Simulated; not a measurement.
I need energies of removing a hydrogen of C2H6F2Si, SMILES CC(F)[SiH2]F. Use the program through its Python package. Use (for the species named): r2SCAN, 6-31G* basis, multiplicity 1, D3BJ dispersion.

```xyz
11

C    -0.8650   -0.3305    1.0758
C     0.4501   -0.2853    0.3975
F     1.2592    0.4583    1.1740
Si    0.5910    0.3956   -1.3415
F    -0.2025    1.8107   -1.4124
H    -1.3124    0.7470    1.1523
H    -0.8073   -0.6828    2.0846
H    -1.5969   -0.8758    0.5017
H     0.8541   -1.2861    0.4420
H     1.9141    0.5205   -1.8134
H    -0.2191   -0.5286   -2.2399
```

`bde_c2h6f2si.py`:
```python
"""Cost of removing each kind of hydrogen from C2H6F2Si, fragments frozen."""

from dataclasses import dataclass
import logging
import sys

import dft

logging.basicConfig(stream=sys.stdout, format="%(levelname)s %(message)s")
logger = logging.getLogger("dft_job")
logger.setLevel(logging.INFO)


@dataclass
class RunConfig:
    basis_set: str = "6-31G*"
    functional: str = "r2scan"
    dispersion: str = "d3bj"


opts = RunConfig()


def total_energy(molecule, charge=0, unpaired=0):
    calc = (
        molecule.calculation()
        .basis(gaussian=opts.basis_set)
        .functional(opts.functional, dispersion=opts.dispersion)
    )
    if charge:
        calc = calc.charge(charge)
    if unpaired:
        calc = calc.spin("collinear", total=unpaired)
    return calc.run(threads=1).report["free_energy_ev"]

def without(molecule, index):
    rest = dft.Crystal.molecule()
    for i, site in enumerate(molecule.cartesian_sites):
        if i != index:
            rest = rest.atom(site.symbol, site.position_ang)
    return rest

system = (
    dft.Crystal.molecule()
    .atom("C", (-0.865, -0.3305, 1.0758))
    .atom("C", (0.4501, -0.2853, 0.3975))
    .atom("F", (1.2592, 0.4583, 1.174))
    .atom("Si", (0.591, 0.3956, -1.3415))
    .atom("F", (-0.2025, 1.8107, -1.4124))
    .atom("H", (-1.3124, 0.747, 1.1523))
    .atom("H", (-0.8073, -0.6828, 2.0846))
    .atom("H", (-1.5969, -0.8758, 0.5017))
    .atom("H", (0.8541, -1.2861, 0.442))
    .atom("H", (1.9141, 0.5205, -1.8134))
    .atom("H", (-0.2191, -0.5286, -2.2399))
)

whole = total_energy(system, 0)
hydrogen = total_energy(dft.Crystal.molecule().atom("H", (0, 0, 0)), 0, 1)
logger.info(f"E(molecule) = {whole:.5f} eV, E(H) = {hydrogen:.5f} eV")
for index in [7, 8, 10]:
    radical = total_energy(without(system, index), 0, 1)
    logger.info(f"H{index}: homolysis {23.060548 * (radical + hydrogen - whole):.1f} kcal/mol")
    anion = total_energy(without(system, index), -1)
    logger.info(f"H{index}: loss of a proton {23.060548 * (anion - whole):.1f} kcal/mol")
```

```console
$ python bde_c2h6f2si.py
DeckWarning: the engine holds no damping parameters fitted to this dispersion correction and functional, so the run takes those fitted to r2scan beside the three-body term, which d3bj leaves out (hamiltonian.dispersion, under Limitations)
INFO E(molecule) = -15479.08082 eV, E(H) = -13.55744 eV
INFO H7: homolysis 112.8 kcal/mol
INFO H7: loss of a proton 425.9 kcal/mol
INFO H8: homolysis 93.8 kcal/mol
INFO H8: loss of a proton 408.3 kcal/mol
INFO H10: homolysis 94.5 kcal/mol
INFO H10: loss of a proton 408.6 kcal/mol
```
(Warnings from the package without file and line.)

Reading the output:
- Total energies depend on the basis set; only differences at equal settings carry meaning.
- The geometry is a force-field or estimated start, not a minimum of this method, and the basis set is short of its limit. All parts are taken at fixed geometry, without zero-point energy.
- Anions want diffuse functions, which this basis lacks.
- A dispersion term here runs with damping parameters fitted for another variant or functional.
- The whole script took 50 s on 1 thread of Arm Neoverse V1, with other jobs on the host, peak memory 0.26 GiB.

(Lines on the test bed's own set-up are left out of the output.)
